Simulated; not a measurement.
**Sr3Ca: single points about a listed cell**

Aim: see how energy, forces, stress and gap of Sr3Ca answer to swapped elements, distortions that keep the symmetry. Nothing is relaxed unless a step says so.

Computed with an electronic-structure code (DFT PBEsol, scalar-relativistic, plane waves, PAW, unless a step's input says otherwise).

### 1 Starting point

The structure is cubic, space group Pm-3m (No. 221). The conventional cell has a = 5.989 Å, b = 5.989 Å, c = 5.989 Å, α = 90.00°, β = 90.00°, γ = 90.00°. Sr (site symmetry 4/mmm) is surrounded by 8 Sr at 4.23 Å and 4 Ca at 4.23 Å. Ca (site symmetry m-3m) has 12 Sr at 4.23 Å as nearest neighbours.

Structure file:

```
Sr Ca
1.0
     5.98875    0.00000    0.00000
     0.00000    5.98875    0.00000
     0.00000    0.00000    5.98875
Sr Ca
3 1
Cartesian
  0.0000 2.9944 2.9944
  2.9944 0.0000 2.9944
  2.9944 2.9944 0.0000
  0.0000 0.0000 0.0000
```

The structure comes from the Materials Project (structure only).

### 2 A distortion that keeps the symmetry

Against the listed cell: strain xx, yy, zz, yz, xz, xy = -3.1, -3.1, -3.1, +0.0, +0.0, +0.0 %.

Contents of input.yaml:

```yaml
crystal:
  lattice:
    - [5.8036997926, 0.0, 0.0]
    - [0.0, 5.8036997926, 0.0]
    - [0.0, 0.0, 5.8036997926]
  atoms:
    - { symbol: Sr, position: [0.0, 0.5, 0.5] }
    - { symbol: Sr, position: [0.5, 0.0, 0.5] }
    - { symbol: Sr, position: [0.5, 0.5, 0.0] }
    - { symbol: Ca, position: [0.0, 0.0, 0.0] }
basis:
  ecutwfc: 420
kpoints:
  mp_grid: { grid: [8, 8, 8] }
hamiltonian:
  xc: pbesol
scf:
  occupations: { method: gaussian, width: 0.1 }
output:
  forces: true
  stress: true
  eigenvalues: true
```

Started as:

```console
$ dft run input.yaml --threads 1 --pin off --max-ram 1331MiB --backend cpu --events-out ev --progress --plain --runs-dir out
```

### 3 One element swapped, cell strained: Ca → Mg, first probe

Contents of input.yaml:

```yaml
crystal:
  lattice:
    - [6.0543341889, 0.0, 0.0]
    - [0.0, 6.0543341889, 0.0]
    - [0.0, 0.0, 6.0543341889]
  atoms:
    - { symbol: Sr, position: [0.0, 0.5, 0.5] }
    - { symbol: Sr, position: [0.5, 0.0, 0.5] }
    - { symbol: Sr, position: [0.5, 0.5, 0.0] }
    - { symbol: Mg, position: [0.0, 0.0, 0.0] }
basis:
  ecutwfc: 420
kpoints:
  mp_grid: { grid: [4, 4, 4] }
hamiltonian:
  xc: pbesol
scf:
  occupations: { method: gaussian, width: 0.1 }
output:
  forces: true
  stress: true
  eigenvalues: true
```

### 4 One element swapped, cell strained: Ca → Mg

Edit input.yaml of step 3 so:

```diff
@@ -13,3 +13,3 @@
 kpoints:
-  mp_grid: { grid: [4, 4, 4] }
+  mp_grid: { grid: [8, 8, 8] }
 hamiltonian:
@@ -22 +22,2 @@
   eigenvalues: true
+  populations: true
```

### 5 Substitution of an element, cell strained: Ca → Be, first probe

Contents of input.yaml:

```yaml
crystal:
  lattice:
    - [5.5941231326, 0.0, 0.0]
    - [0.0, 5.5941231326, 0.0]
    - [0.0, 0.0, 5.5941231326]
  atoms:
    - { symbol: Sr, position: [0.0, 0.5, 0.5] }
    - { symbol: Sr, position: [0.5, 0.0, 0.5] }
    - { symbol: Sr, position: [0.5, 0.5, 0.0] }
    - { symbol: Be, position: [0.0, 0.0, 0.0] }
basis:
  ecutwfc: 420
kpoints:
  mp_grid: { grid: [4, 4, 4] }
hamiltonian:
  xc: pbesol
scf:
  occupations: { method: gaussian, width: 0.1 }
output:
  forces: true
  stress: true
  eigenvalues: true
```

### 6 Substitution of an element, cell strained: Ca → Be

Edit input.yaml of step 5 so:

```diff
@@ -13,3 +13,3 @@
 kpoints:
-  mp_grid: { grid: [4, 4, 4] }
+  mp_grid: { grid: [8, 8, 8] }
 hamiltonian:
@@ -22 +22,2 @@
   eigenvalues: true
+  populations: true
```

### 7 A distortion that keeps the symmetry

Contents of input.yaml:

```yaml
crystal:
  lattice:
    - [6.0351650665, 0.0, 0.0]
    - [0.0, 6.0351650665, 0.0]
    - [0.0, 0.0, 6.0351650665]
  atoms:
    - { symbol: Sr, position: [0.0, 0.5, 0.5] }
    - { symbol: Sr, position: [0.5, 0.0, 0.5] }
    - { symbol: Sr, position: [0.5, 0.5, 0.0] }
    - { symbol: Ca, position: [0.0, 0.0, 0.0] }
basis:
  ecutwfc: 420
kpoints:
  mp_grid: { grid: [8, 8, 8] }
hamiltonian:
  xc: pbesol
scf:
  occupations: { method: gaussian, width: 0.1 }
output:
  forces: true
  stress: true
  eigenvalues: true
  populations: true
  write_density: true
  write_potential: true
  elf: true
  volumetric_format: npy
```

Q: Predict the outcome of this session. Wanted: for each run, case; energy; pressure; largest force.

**Answer**, as computed:

```
step                                                case  energy (meV/atom)  pressure (GPa)  largest force (eV/Å)  gap on the mesh (eV)
   2                a distortion that keeps the symmetry               +0.0             0.0                  0.00                  0.00
   4         one element swapped, cell strained: Ca → Mg                n/a            -2.4                  0.00                  0.00
   6  substitution of an element, cell strained: Ca → Be                n/a            -2.1                  0.00                  0.00
   7                a distortion that keeps the symmetry              +26.8            -1.3                  0.00                  0.00
```

Energies are counted from step 2, with the smearing taken to zero. Other atoms or functionals have another zero of energy (n/a). A gap of 0.00 means none on the mesh at this level.

In words: The distorted cells of the listed formula and level show no gap on the mesh.

Time and hardware: 6 timed runs behind this (PBEsol single point; inputs of 4 atoms) needed 9.2 to 60 s of wall time each (median 34 s), on one thread (processor not recorded). The program was a development build.
